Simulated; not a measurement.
# NbSn2: one candidate structure, part 2 of 3

Aim: relax NbSn2 from this start, AlB2 type (P6/mmm, No. 191), and see where it ends.

DFT PBE, scalar-relativistic, plane waves, PAW. The steps go on from the part before.

## 4. Rough relaxation on the coarse mesh

Input file input.yaml:

```yaml
crystal:
  lattice:
    - [5.097950899, 0.0, 0.0]
    - [-2.5489754495, 4.4149549858, 0.0]
    - [0.0, 0.0, 2.9452838249]
  atoms:
    - { symbol: Nb, position: [0.0, 0.0, 0.0] }
    - { symbol: Sn, position: [0.3333333333, 0.6666666667, 0.5] }
    - { symbol: Sn, position: [0.6666666667, 0.3333333333, 0.5] }
basis:
  ecutwfc: 420
kpoints:
  mp_grid: { grid: [6, 6, 6] }
hamiltonian:
  xc: pbe
scf:
  occupations: { method: gaussian, width: 0.1 }
  lower_state_search: "off"
output:
  forces: true
  stress: true
  eigenvalues: true
relax:
  adjacent_minimum: "off"
  f_tol: 0.04
  max_steps: 70
  cell: { stress_tol: 0.4 }
```

Launch:

```bash
dft run input.yaml --threads 1 --pin off --max-ram 2560MiB --backend cpu --events-out ev --progress --plain --runs-dir out
```

The log of the run:

```text
Warning: RAYON_NUM_THREADS=1 ignored (pool sized by the plan → 1); use --threads N
Engine: dft, aarch64-unknown-linux-gnu
Pseudopotentials: kind: paw
Pseudopotential: Nb, paw, valence charge 13, recommended cutoff 420 eV (normal), Nb.paw
Pseudopotential: Sn, paw, valence charge 14, recommended cutoff 420 eV (normal), Sn.paw
Functional definition: PBE
  parameter kappa = 0.804
  parameter beta = 0.06672455060314922
  exchange = pbe_x(kappa = kappa, mu = beta*pi^2/3)
  correlation = pbe_c(beta = beta)
Crystal: 3 atoms, lattice volume = 66.290 Å³
Basis set: ecut = 420 eV, 1287 PW (Γ), exchange–correlation on 72×72×40 points (8 copies of the dense FFT grid, shifted against one another)
Bands: 25, of which v1, the nominal top of the filled ones, is band 21 counted from 1 (20 counted from 0)
Symmetry: 24 space group operations
Space group: P6/mmm (ITA 191), of the structure as read, at distance tolerance 4.0e-5 Å
k-points: 28 of 216
Non-local potential: Nb, projectors of the file, l = 0: 3, l = 1: 2, l = 2: 2, l = 3: 1
Non-local potential: Sn, projectors of the file, l = 0: 2, l = 1: 2, l = 2: 2, l = 3: 2
PAW form: soft (Blöchl's): semilocal exchange-correlation on the pseudo side does not see the compensation charge
PAW one-centre angular grid: Nb, 590 points (default); XC on 64 Gauss nodes
PAW one-centre angular grid: Sn, 590 points (default); XC on 64 Gauss nodes
Initial density: superposition of atomic densities (neutral atoms: chi_scale 0, normalization atom), corrected by the library's trained network
Initial wavefunctions: pseudopotential atomic-orbital guess
Functional: x = pbe(κ = 0.804, μ = 0.2195149727645171), c = pbe(β = 0.06672455060314922)
SCF iter   1: F=—  HF=-16599.754083 eV  |F-HF|=—  |Δ(HF+E_count)|=         —  Δρ=8.80e-3  dr2=5.23e-2  ethr=1.77e-3  ⟨swp⟩=5.8  Hψ=3017  notcnv=0
preconditioner: auto → Kerker (q_TF=auto, 2.518 Å⁻¹)  [metal: Δε(μ)=0.060 eV  Ē_g=16.450 eV  σ=0.100 eV  W_gap=0.31  n_scr=14 (ndim 8)  ℏωp=26.2 eV  f_vac=0.000  D(μ)=2.97/eV (n_scr^D=32)]
SCF iter   2: F=—  HF=-16599.745300 eV  |F-HF|=—  |Δ(HF+E_count)|=   8.78e-3  Δρ=4.14e-3  dr2=8.34e-3  ethr=1.28e-4  ⟨swp⟩=1.2  Hψ=936  notcnv=0
SCF iter   3: F=—  HF=-16599.743827 eV  |F-HF|=—  |Δ(HF+E_count)|=   1.47e-3  Δρ=1.52e-3  dr2=1.42e-3  ethr=2.03e-5  ⟨swp⟩=1.3  Hψ=705  notcnv=0
SCF iter   4: F=—  HF=-16599.743619 eV  |F-HF|=—  |Δ(HF+E_count)|=   2.09e-4  Δρ=2.91e-4  dr2=4.36e-5  ethr=3.46e-6  ⟨swp⟩=2.0  Hψ=927  notcnv=0
SCF iter   5: F=—  HF=-16599.743637 eV  |F-HF|=—  |Δ(HF+E_count)|=   1.80e-5  Δρ=6.32e-5  dr2=1.76e-6  ethr=1.06e-7  ⟨swp⟩=2.1  Hψ=1244  notcnv=0
SCF iter   6: F=—  HF=-16599.743637 eV  |F-HF|=—  |Δ(HF+E_count)|=   1.59e-7  Δρ=1.64e-5  dr2=1.66e-7  ethr=4.30e-9  ⟨swp⟩=2.0  Hψ=1144  notcnv=0
SCF iter   7: F=-16599.743637 eV  HF=-16599.743637 eV  |F-HF|=2.80e-10  |Δ(HF+E_count)|=   9.23e-9  Δρ=2.77e-6  dr2=4.66e-9  ethr=2.44e-10  ⟨swp⟩=5.5  Hψ=2661  notcnv=0
SCF 1 converged in 7 iterations: F = -16599.743637 eV  dr2 = 4.66e-9
relax step   1: F+E_penalty+E_count = -16599.74363675 eV  Δ(F+E_penalty+E_count) = +0.000e0 eV  max|allowed force component| = 9.252e-18 eV/Å  Δτ_max = 0.0000 Å  P = +0.002 GPa  Ω = 66.290 Å³  (7 SCF iters, dr2 threshold 1.00e-7 eV, accepted)
Crystal: 3 atoms, lattice volume = 66.389 Å³
Basis set: ecut = 420 eV, 1275 PW (Γ), exchange–correlation on 72×72×40 points (8 copies of the dense FFT grid, shifted against one another)
Initial density: handed on by an earlier stage of this run
Initial wavefunctions: those handed on with the density
iter 1 solved again at ethr=7.11e-5 eV; its pass at ethr=3.10e-3 eV (dr2=2.91e-2 eV) is discarded
SCF iter   1: F=—  HF=-16599.756287 eV  |F-HF|=—  |Δ(HF+E_count)|=         —  Δρ=5.24e-3  dr2=3.07e-2  ethr=7.11e-5  ⟨swp⟩=1.7  Hψ=4020  notcnv=0
preconditioner: auto → Kerker (q_TF=auto, 2.518 Å⁻¹)  [metal: Δε(μ)=0.057 eV  Ē_g=16.503 eV  σ=0.100 eV  W_gap=0.31  n_scr=14 (ndim 8)  ℏωp=26.2 eV  f_vac=0.000  D(μ)=2.31/eV (n_scr^D=14)]
SCF iter   2: F=—  HF=-16599.750840 eV  |F-HF|=—  |Δ(HF+E_count)|=   5.45e-3  Δρ=3.14e-3  dr2=9.63e-3  ethr=7.11e-5  ⟨swp⟩=1.3  Hψ=711  notcnv=0
SCF iter   3: F=—  HF=-16599.748016 eV  |F-HF|=—  |Δ(HF+E_count)|=   2.82e-3  Δρ=7.33e-4  dr2=5.55e-4  ethr=2.35e-5  ⟨swp⟩=2.1  Hψ=1202  notcnv=0
SCF iter   4: F=—  HF=-16599.747905 eV  |F-HF|=—  |Δ(HF+E_count)|=   1.11e-4  Δρ=2.25e-4  dr2=2.51e-5  ethr=1.35e-6  ⟨swp⟩=2.0  Hψ=785  notcnv=0
SCF iter   5: F=—  HF=-16599.747902 eV  |F-HF|=—  |Δ(HF+E_count)|=   2.75e-6  Δρ=4.83e-5  dr2=1.38e-6  ethr=6.13e-8  ⟨swp⟩=2.2  Hψ=1173  notcnv=0
SCF iter   6: F=-16599.747902 eV  HF=-16599.747902 eV  |F-HF|=6.24e-8  |Δ(HF+E_count)|=   5.83e-8  Δρ=1.17e-5  dr2=1.09e-7  ethr=7.32e-10  ⟨swp⟩=6.9  Hψ=2959  notcnv=0
SCF 2 converged in 6 iterations: F = -16599.747902 eV  dr2 = 1.09e-7
relax step   2: F+E_penalty+E_count = -16599.74790227 eV  Δ(F+E_penalty+E_count) = -4.266e-3 eV  max|allowed force component| = 4.163e-17 eV/Å  Δτ_max = 0.0000 Å  P = +0.870 GPa  Ω = 66.389 Å³  energy of the carried Pulay correction = -4.197e-5 eV  (6 SCF iters, dr2 threshold 3.00e-7 eV, accepted)
Crystal: 3 atoms, lattice volume = 66.807 Å³
iter 1 solved again at ethr=2.90e-5 eV; its pass at ethr=3.10e-3 eV (dr2=1.19e-2 eV) is discarded
SCF iter   1: F=—  HF=-16599.782147 eV  |F-HF|=—  |Δ(HF+E_count)|=         —  Δρ=3.14e-3  dr2=1.22e-2  ethr=2.90e-5  ⟨swp⟩=1.7  Hψ=3900  notcnv=0
preconditioner: auto → Kerker (q_TF=auto, 2.515 Å⁻¹)  [metal: Δε(μ)=0.033 eV  Ē_g=16.498 eV  σ=0.100 eV  W_gap=0.18  n_scr=14 (ndim 8)  ℏωp=26.1 eV  f_vac=0.000  D(μ)=2.67/eV (n_scr^D=26)]
SCF iter   2: F=—  HF=-16599.779992 eV  |F-HF|=—  |Δ(HF+E_count)|=   2.16e-3  Δρ=1.84e-3  dr2=3.50e-3  ethr=2.90e-5  ⟨swp⟩=1.3  Hψ=714  notcnv=0
SCF iter   3: F=—  HF=-16599.778967 eV  |F-HF|=—  |Δ(HF+E_count)|=   1.02e-3  Δρ=4.87e-4  dr2=2.95e-4  ethr=8.54e-6  ⟨swp⟩=2.1  Hψ=1184  notcnv=0
SCF iter   4: F=—  HF=-16599.778914 eV  |F-HF|=—  |Δ(HF+E_count)|=   5.35e-5  Δρ=1.51e-4  dr2=1.07e-5  ethr=7.19e-7  ⟨swp⟩=2.0  Hψ=793  notcnv=0
SCF iter   5: F=—  HF=-16599.778913 eV  |F-HF|=—  |Δ(HF+E_count)|=   4.41e-7  Δρ=2.80e-5  dr2=5.17e-7  ethr=2.62e-8  ⟨swp⟩=2.0  Hψ=1208  notcnv=0
SCF iter   6: F=-16599.778913 eV  HF=-16599.778913 eV  |F-HF|=1.89e-8  |Δ(HF+E_count)|=   3.09e-8  Δρ=6.37e-6  dr2=3.56e-8  ethr=7.32e-10  ⟨swp⟩=5.5  Hψ=2703  notcnv=0
SCF 3 converged in 6 iterations: F = -16599.778913 eV  dr2 = 3.56e-8
relax step   3: F+E_penalty+E_count = -16599.77891312 eV  Δ(F+E_penalty+E_count) = -3.101e-2 eV  max|allowed force component| = 1.295e-16 eV/Å  Δτ_max = 0.0000 Å  P = -0.445 GPa  Ω = 66.807 Å³  energy of the carried Pulay correction = -1.487e-4 eV  (6 SCF iters, dr2 threshold 3.00e-7 eV, accepted)
Crystal: 3 atoms, lattice volume = 66.398 Å³
iter 1 solved again at ethr=1.34e-6 eV; its pass at ethr=3.10e-3 eV (dr2=5.49e-4 eV) is discarded
SCF iter   1: F=—  HF=-16599.780356 eV  |F-HF|=—  |Δ(HF+E_count)|=         —  Δρ=6.31e-4  dr2=7.24e-4  ethr=1.34e-6  ⟨swp⟩=2.5  Hψ=3717  notcnv=0
preconditioner: auto → Kerker (q_TF=auto, 2.518 Å⁻¹)  [metal: Δε(μ)=0.043 eV  Ē_g=16.492 eV  σ=0.100 eV  W_gap=0.24  n_scr=14 (ndim 8)  ℏωp=26.2 eV  f_vac=0.000  D(μ)=2.51/eV (n_scr^D=26)]
SCF iter   2: F=—  HF=-16599.780243 eV  |F-HF|=—  |Δ(HF+E_count)|=   1.12e-4  Δρ=3.36e-4  dr2=1.38e-4  ethr=1.34e-6  ⟨swp⟩=1.9  Hψ=755  notcnv=0
SCF iter   3: F=—  HF=-16599.780214 eV  |F-HF|=—  |Δ(HF+E_count)|=   2.92e-5  Δρ=1.27e-4  dr2=2.07e-5  ethr=3.37e-7  ⟨swp⟩=1.9  Hψ=732  notcnv=0
SCF iter   4: F=—  HF=-16599.780209 eV  |F-HF|=—  |Δ(HF+E_count)|=   5.33e-6  Δρ=2.72e-5  dr2=4.00e-7  ethr=5.05e-8  ⟨swp⟩=2.0  Hψ=805  notcnv=0
SCF iter   5: F=-16599.780209 eV  HF=-16599.780209 eV  |F-HF|=1.84e-8  |Δ(HF+E_count)|=   6.63e-8  Δρ=7.36e-6  dr2=3.15e-8  ethr=7.32e-10  ⟨swp⟩=5.8  Hψ=2733  notcnv=0
SCF 4 converged in 5 iterations: F = -16599.780209 eV  dr2 = 3.15e-8
relax step   4: F+E_penalty+E_count = -16599.78020856 eV  Δ(F+E_penalty+E_count) = -1.295e-3 eV  max|allowed force component| = 8.327e-17 eV/Å  Δτ_max = 0.0000 Å  P = +0.198 GPa  Ω = 66.398 Å³  energy of the carried Pulay correction = -3.789e-5 eV  (5 SCF iters, dr2 threshold 3.00e-7 eV, accepted)
Initial wavefunctions: pseudopotential atomic-orbital guess (no wavefunctions were taken with the density)
iter 1 solved again at ethr=2.28e-8 eV; its pass at ethr=3.10e-3 eV (dr2=9.37e-6 eV) is discarded
SCF iter   1: F=—  HF=-16599.780256 eV  |F-HF|=—  |Δ(HF+E_count)|=         —  Δρ=3.90e-5  dr2=1.45e-7  ethr=2.28e-8  ⟨swp⟩=4.0  Hψ=5282  notcnv=0
preconditioner: auto → Kerker (q_TF=auto, 2.518 Å⁻¹)  [metal: Δε(μ)=0.042 eV  Ē_g=16.503 eV  σ=0.100 eV  W_gap=0.23  n_scr=14 (ndim 8)  ℏωp=26.2 eV  f_vac=0.000  D(μ)=2.53/eV (n_scr^D=26)]
SCF iter   2: F=—  HF=-16599.780258 eV  |F-HF|=—  |Δ(HF+E_count)|=   1.61e-6  Δρ=2.04e-5  dr2=4.00e-8  ethr=3.55e-10  ⟨swp⟩=2.8  Hψ=1232  notcnv=0
SCF iter   3: F=—  HF=-16599.780258 eV  |F-HF|=—  |Δ(HF+E_count)|=   3.07e-7  Δρ=2.73e-6  dr2=3.96e-9  ethr=9.77e-11  ⟨swp⟩=2.0  Hψ=1216  notcnv=0
SCF iter   4: F=-16599.780258 eV  HF=-16599.780258 eV  |F-HF|=4.00e-11  |Δ(HF+E_count)|=   2.04e-9  Δρ=7.41e-7  dr2=4.63e-10  ethr=4.68e-12  ⟨swp⟩=4.9  Hψ=2410  notcnv=0
SCF 5 converged in 4 iterations: F = -16599.780258 eV  dr2 = 4.63e-10
relax step   5: F+E_penalty+E_count = -16599.78025818 eV  Δ(F+E_penalty+E_count) = -4.962e-5 eV  max|allowed force component| = 7.401e-17 eV/Å  Δτ_max = 0.0000 Å  P = +0.199 GPa  Ω = 66.398 Å³  stress off target by 2.60e-1 GPa  SCF on the basis re-selected at this cell (its energy is not comparable with the rows above)  (4 SCF iters)
basis re-selected at this cell: Δ(F+E_penalty+E_count) = -4.962e-5 eV, ΔP = +0.001 GPa vs the last step (what re-selecting the basis moved, of the pressure what is left beyond the Pulay correction that the steps carried, after the strain that the cell walked since its last selection, with what the two solves' SCF thresholds leave and, on support functions, any second-order correction that the steps lacked; it is no measure of the basis error at this ecutwfc). This SCF's stress stands 2.60e-1 GPa from its target on what of the cell is left free (relax.cell.stress_tol is 4.00e-1 GPa) and its largest allowed force component is 7.40e-17 eV/Å (relax.f_tol is 4.00e-2 eV/Å): within both
SCF converged after 4 iterations
Free energy (F): -16599.780258 eV
Harris-Foulkes:  -16599.780258 eV  (|F-HF|=4.00e-11)
Internal energy: -16599.767594 eV  (E = F + TS)
E sigma→0 (E₀):  -16599.773926 eV
Entropy (-TS):   -0.012664 eV (-4.221 meV/atom)
Fermi energy:    14.528081 eV
--- Per-component energies (eV) ---
  E_band       = -193.555846
  E_kinetic    = 767.005044
  E_local      = -2195.383209  (includes V_loc(G=0)·N_el)
  E_nonlocal   = 57.329548
  E_hartree    = 1201.862904
  E_xc         = -939.636260
  E_vxc        = -404.064149  (∫ρ·V_xc dr)
  E_paw        = -11348.909380  (= ΣΔE_a)
  E_vpaw       = -822.168698  (= ΣTr[D̂ρ^β])
  E_aug_tail   = 0.000008  (compensation charges beyond the density's cutoff)
  E_ewald      = -4142.036249
  E_smearing   = -0.012664  (= −TS)
  E_closure    = 0.000000  (closes the sum)
  Σ components = -16599.780258   (vs F -16599.780258, Δ=0.00e0)
--- Forces (eV/Å), atoms counted from 1 ---
  atom   1  Nb     0.00000000     0.00000000     0.00000000
  atom   2  Sn    -0.00000000    -0.00000000     0.00000000
  atom   3  Sn    -0.00000000     0.00000000     0.00000000
  max |Σ_I F_I| component: 2.78e-17 eV/Å
--- Stress (GPa, compression-positive) ---
        0.168784       0.000000       0.000000
       -0.000000       0.168784       0.000000
        0.000000       0.000000       0.260359
  P = ⅓ Tr σ = 0.1993 GPa (1.993 kbar)
--- Band table (eV; the first three rows and the last of 28) ---
  k-point 0: bands = ["-40.9227", "-16.9989", "-16.9989", "-16.4982", "-7.6555", "-7.5073", "-7.2924", "-7.2924", "-7.1685", "-7.1685", "-7.1638", "-7.1638", "-7.0846", "-7.0846", "2.7162", "8.4689", "9.9283", "9.9283", "11.8305", "13.6867", "13.6867", "16.6185", "16.6185", "17.0047", "17.0047"]
  k-point 1: bands = ["-40.8989", "-16.9739", "-16.9739", "-16.7186", "-7.5209", "-7.3592", "-7.2869", "-7.2869", "-7.2284", "-7.2284", "-7.1605", "-7.1605", "-7.1321", "-7.1321", "3.2560", "8.9573", "10.4623", "10.4623", "12.7787", "13.3045", "13.3045", "16.7137", "16.8491", "16.8491", "16.9087"]
  k-point 2: bands = ["-40.8508", "-17.1413", "-16.9234", "-16.9234", "-7.3509", "-7.3509", "-7.2705", "-7.2705", "-7.2501", "-7.2317", "-7.2317", "-7.1479", "-7.1479", "-7.0568", "4.8761", "10.4989", "11.5596", "11.9645", "11.9645", "12.4514", "12.4514", "16.1134", "16.1134", "16.4653", "17.2671"]
  k-point 27: bands = ["-40.8265", "-17.3438", "-16.8991", "-16.8991", "-7.4269", "-7.3738", "-7.3437", "-7.3437", "-7.2639", "-7.2478", "-7.2478", "-7.0218", "-6.9618", "-6.9618", "8.2455", "8.2455", "10.4085", "10.4085", "12.1098", "13.9449", "13.9449", "14.1649", "15.2871", "15.2871", "19.2816"]
--- Relaxed structure (4 steps of the walk, 4 accepted, 1 SCFs on fresh bases) ---
  F+E_penalty+E_count = -16599.78025818 eV   max|allowed force component| = 7.401e-17 eV/Å   (the final SCF, on the basis selected at the relaxed cell)
  cell:  # Å, volume = 66.3981 Å³
    - [5.163549646074427, 0.0, 0.0]
    - [-2.5817748230372133, 4.471765167202601, 0.0]
    - [0.0, 0.0, 2.8755970403656215]
  atoms:
    - { symbol: Nb, position: [1.198696386744943e-34, -1.2117463073337647e-35, 0.0] }
    - { symbol: Sn, position: [0.33333333333333326, 0.6666666666666665, 0.5] }
    - { symbol: Sn, position: [0.6666666666666667, 0.33333333333333326, 0.5] }
```

It took 15 s on 1 thread of Arm Neoverse V1, shared host; peak memory 0.36 GiB.

Relaxation path:

```
step  energy from step 1 (eV/cell)  largest force component (eV/Å)  pressure (GPa)  volume (Å³)
   1                        0.0000                          0.0000            0.00        66.29
   2                       -0.0043                          0.0000            0.87        66.39
   3                       -0.0353                          0.0000           -0.45        66.81
   4                       -0.0366                          0.0000            0.20        66.40
   5                       -0.0366                          0.0000            0.20        66.40
```

Step 1 is the start. Step 5 repeats the geometry before it on a plane-wave basis chosen anew for that cell, so its energy need not be comparable with the rows above.

|  | before | after | change |
| --- | --- | --- | --- |
| a (Å) | 5.098 | 5.164 | +1.3 % |
| b (Å) | 5.098 | 5.164 | +1.3 % |
| c (Å) | 2.945 | 2.876 | -2.4 % |
| volume (Å³/atom) | 22.10 | 22.13 | +0.2 % |
| shortest distance (Å) | 2.943 | 2.876 | -2.3 % |
| space group (0.01 Å) | P6/mmm | P6/mmm | same |

Forces and stress were held to the start's 24 operations: a distortion of lower symmetry was not tested.

[end of part 2 of 3]
